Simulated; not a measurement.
**HI (hydrogen iodide) at wB97M-V/STO-3G**

Aim: the electronic atomisation energy of HI (hydrogen iodide) at wB97M-V/STO-3G, from 3 runs. 

Program for the calculation: unnamed code.

34 further runs of the same task are left out: 4 that didn't finish, 30 set aside as unsound or not needed.

### 1 Starting point

HI has 2 atoms, charge 0, and is taken as a singlet. SMILES: `I`. The shape is that of a PBE0-D4/def2-TZVP optimisation.

Bond lengths: I1–H2 1.610 Å.

### 2 The energy at wB97M-V/STO-3G

Contents of in.yaml:

```yaml
crystal:
  periodic: [false, false, false]
  atoms:
    - {symbol: I, position_ang: [-0.683900, 0.245800, -0.346200]}
    - {symbol: H, position_ang: [0.683900, -0.245800, 0.346200]}
basis:
  gaussian: {orbitals: STO-3G}
accuracy: high
hamiltonian: {xc: {name: wB97M-V}}
```

Started as:

```bash
$ dft run in.yaml --threads 1 --pin off --max-ram 2610MiB --events-out events.jsonl --progress --plain --runs-dir runs
```

The program printed:

```text
Warning: RAYON_NUM_THREADS=1 ignored (pool sized by the plan → 1); use --threads N
Functional definition: wB97M-V
  name "wB97M-V"
  parameter omega = 0.3/bohr
  parameter cx = 0.15
  parameter cx01 = 1.007
  parameter cx10 = 0.259
  parameter css00 = 0.443
  parameter css04 = -1.437
  parameter css10 = -4.535
  parameter css20 = -3.390
  parameter css43 = 4.278
  parameter cos00 = 1.000
  parameter cos10 = 1.358
  parameter cos20 = 2.924
  parameter cos21 = -8.812
  parameter cos60 = -1.390
  parameter cos61 = 9.142
  parameter b = 6.0
  parameter c = 0.01
  gx(w, u) = 1 - cx + cx01*u + cx10*w
  gss(w, u) = css00 + css04*u^4 + css10*w + css20*w^2 + css43*w^4*u^3
  gos(w, u) = cos00 + cos10*w + (cos20 + cos21*u)*w^2 + (cos60 + cos61*u)*w^6
  exchange = spin_sum(e_x_unif_sr(omega)*gx(b97_w, b97_u_x)) + cx*exact_x_sr(omega) + exact_x_lr(omega)
  correlation = spin_sum(e_c_pw_mod_same_spin*gss(b97_w, b97_u_same))
      + integral(e_c_pw_mod_opposite_spin*gos(b97_w_opposite, b97_u_opposite)) + vv10(b, c)
324 factors; integrals over basis functions are off by at most 3.9e-9 eV
68 factors; integrals over basis functions are off by at most 1.6e-9 eV
mean field evaluation 1: about -186493.5729 eV, gradient 9.5e0 eV
mean field evaluation 2: about -186494.0882 eV, gradient 1.6e0 eV
mean field evaluation 4: about -186494.1013 eV, gradient 2.2e-2 eV
mean field evaluation 8: about -186494.1051 eV, gradient 1.7e-4 eV
mean field -186494.10511764 eV, -6853.5319528286 hartree, gradient 8.6e-10 eV, S^2 0.000000; 0 other end points of the search recorded, 0 dependent functions left out
reference -186494.10511937 eV, -6853.5319528922 hartree; 27, 27 occupied and 1, 1 virtual orbitals, 324 factors
Total energy: -186494.10511937 eV, -6853.5319528922 hartree
```

Run time: 9.6 s. Hardware: 1 thread of Arm Neoverse V1, shared host; peak memory 0.21 GiB.

### 3 The H atom at the same level

Contents of job.yaml:

```yaml
crystal:
  periodic: [false, false, false]
  atoms:
    - {symbol: H, position_ang: [0.000000, 0.000000, 0.000000]}
basis:
  gaussian:
    orbitals: STO-3G
magnetization:
  spin_polarized: true
  initial_magnetization: 1
accuracy: high
hamiltonian:
  xc: {name: wB97M-V}
```

Run the same way, it converges to -0.45654 Eh (log not shown).

### 4 The I atom at the same level

Contents of job.yaml:

```yaml
crystal:
  periodic: [false, false, false]
  atoms:
    - symbol: I
      position_ang: [0.000000, 0.000000, 0.000000]
basis:
  gaussian:
    orbitals: STO-3G
magnetization:
  spin_polarized: true
  initial_magnetization: 1
hamiltonian:
  xc: {name: wB97M-V}
accuracy: high
```

Run the same way, it converges to -6852.91434 Eh (log not shown).

### 5 Results

Level: wB97M-V/STO-3G.

| quantity | value |
| --- | --- |
| molecule: total energy | -6853.53195 Eh |
| H atom: total energy | -0.45654 Eh |
| H atom: ⟨S²⟩ | 0.750 |
| I atom: total energy | -6852.91434 Eh |
| I atom: ⟨S²⟩ | 0.750 |
| electronic atomisation energy | 4.383 eV |

What this shows: Taking the molecule apart into free atoms costs 4.38 eV (101 kcal/mol), before zero-point energy and without spin-orbit coupling. In a minimal basis such a difference can be off by several eV, whatever the method. Relativity is left out (molecule) although the molecule holds a heavy atom. Relativity is left out (I atom) although the molecule holds a heavy atom.
